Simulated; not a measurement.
# Ba2Cu5: one candidate of a structure search

The task: take a trial cell of Ba2Cu5 to zero force and stress.

Method: DFT PBE, scalar-relativistic, plane waves, PAW.

## (1) The starting structure

It takes space group F-43m (No. 216, cubic). The conventional cell has a = 8.269 Å, b = 8.269 Å, c = 8.269 Å, α = 90.00°, β = 90.00°, γ = 90.00°. Ba (site symmetry -43m) is surrounded by 16 Cu at 3.38 to 3.58 Å. Ba (site symmetry -43m) is surrounded by 4 Cu at 2.35 Å. Around Cu (site symmetry -43m) lie 12 Cu at 3.57 Å and 8 Ba at 3.58 Å. Around Cu (site symmetry 3m) lie 3 Cu at 2.00 Å and 1 Ba at 2.35 Å.

Structure file:

```
CELL_PARAMETERS angstrom
0.00000 4.13443 4.13443
4.13443 0.00000 4.13443
4.13443 4.13443 0.00000
ATOMIC_POSITIONS crystal
Ba 0.25000 0.25000 0.25000
Ba 0.75000 0.75000 0.75000
Cu 0.00000 0.00000 0.00000
Cu 0.58566 0.58566 0.58566
Cu 0.58566 0.58566 0.24301
Cu 0.58566 0.24301 0.58566
Cu 0.24301 0.58566 0.58566
```

The cell is invented: random cell by space group and Wyckoff sites (F-43m, No. 216). The dimensions are guesses.

## (2) The guess as it stands, on a coarse mesh

Contents of input.yaml:

```yaml
crystal:
  lattice:
    - [0.0, 4.1344269, 4.1344269]
    - [4.1344269, 0.0, 4.1344269]
    - [4.1344269, 4.1344269, 0.0]
  atoms:
    - { symbol: Ba, position: [0.25, 0.25, 0.25] }
    - { symbol: Ba, position: [0.75, 0.75, 0.75] }
    - { symbol: Cu, position: [0.0, 0.0, 0.0] }
    - { symbol: Cu, position: [0.5856642, 0.5856642, 0.5856642] }
    - { symbol: Cu, position: [0.5856642, 0.5856642, 0.24300739] }
    - { symbol: Cu, position: [0.5856642, 0.24300739, 0.5856642] }
    - { symbol: Cu, position: [0.24300739, 0.5856642, 0.5856642] }
basis:
  ecutwfc: 420
kpoints:
  mp_grid: { grid: [4, 4, 4] }
hamiltonian:
  xc: pbe
scf:
  occupations: { method: gaussian, width: 0.1 }
  lower_state_search: "off"
output:
  forces: true
  stress: true
  eigenvalues: true
```

Command:

```console
dft run input.yaml --threads 1 --pin off --max-ram 2560MiB --backend cpu --events-out ev --progress --plain --runs-dir out
```

Output, shortened:

```text
Warning: RAYON_NUM_THREADS=1 ignored (pool sized by the plan → 1); use --threads N
[...]
Pseudopotentials: kind: paw
Pseudopotential: Ba, paw, valence charge 10, recommended cutoff 420 eV (normal), Ba.paw
Pseudopotential: Cu, paw, valence charge 19, recommended cutoff 420 eV (normal), Cu.paw
Functional definition: PBE
[...]
Crystal: 7 atoms, lattice volume = 141.344 Å³
Basis set: ecut = 420 eV, 2733 PW (Γ), exchange–correlation on 80×80×80 points (8 copies of the dense FFT grid, shifted against one another)
Bands: 69, of which v1, the nominal top of the filled ones, is band 58 counted from 1 (57 counted from 0)
Symmetry: 24 space group operations
Space group: F-43m (ITA 216), of the structure as read, at distance tolerance 5.2e-5 Å
[...]
Free energy (F): -45015.183582 eV
[...]
E sigma→0 (E₀):  -45015.174357 eV
Entropy (-TS):   -0.018450 eV (-2.636 meV/atom)
Fermi energy:    12.200140 eV
[...]
--- Forces (eV/Å), atoms counted from 1 ---
  atom   1  Ba     0.00000000     0.00000000    -0.00000000
  atom   2  Ba    -0.00000000     0.00000000    -0.00000000
  atom   3  Cu    -0.00000000     0.00000000     0.00000000
  atom   4  Cu     4.65595117     4.65595117     4.65595117
  atom   5  Cu    -4.65595117    -4.65595117     4.65595117
  atom   6  Cu    -4.65595117     4.65595117    -4.65595117
  atom   7  Cu     4.65595117    -4.65595117    -4.65595117
[...]
--- Stress (GPa, compression-positive) ---
       31.152963      -0.000000      -0.000000
       -0.000000      31.152963       0.000000
       -0.000000       0.000000      31.152963
  P = ⅓ Tr σ = 31.1530 GPa (311.530 kbar)
--- Band table (eV; the first three rows and the last of 8) ---
[...]
```

Run time: 2.9 s. Hardware: 1 thread of AMD EPYC 9R45 (Zen 5), shared host; peak memory 0.45 GiB.

Read-out: pressure 31.2 GPa, largest force 8.06 eV/Å, gap on this mesh none (metal). A guess like this is first relaxed loosely on the coarse mesh.

(Continued in part 2 of 4.)
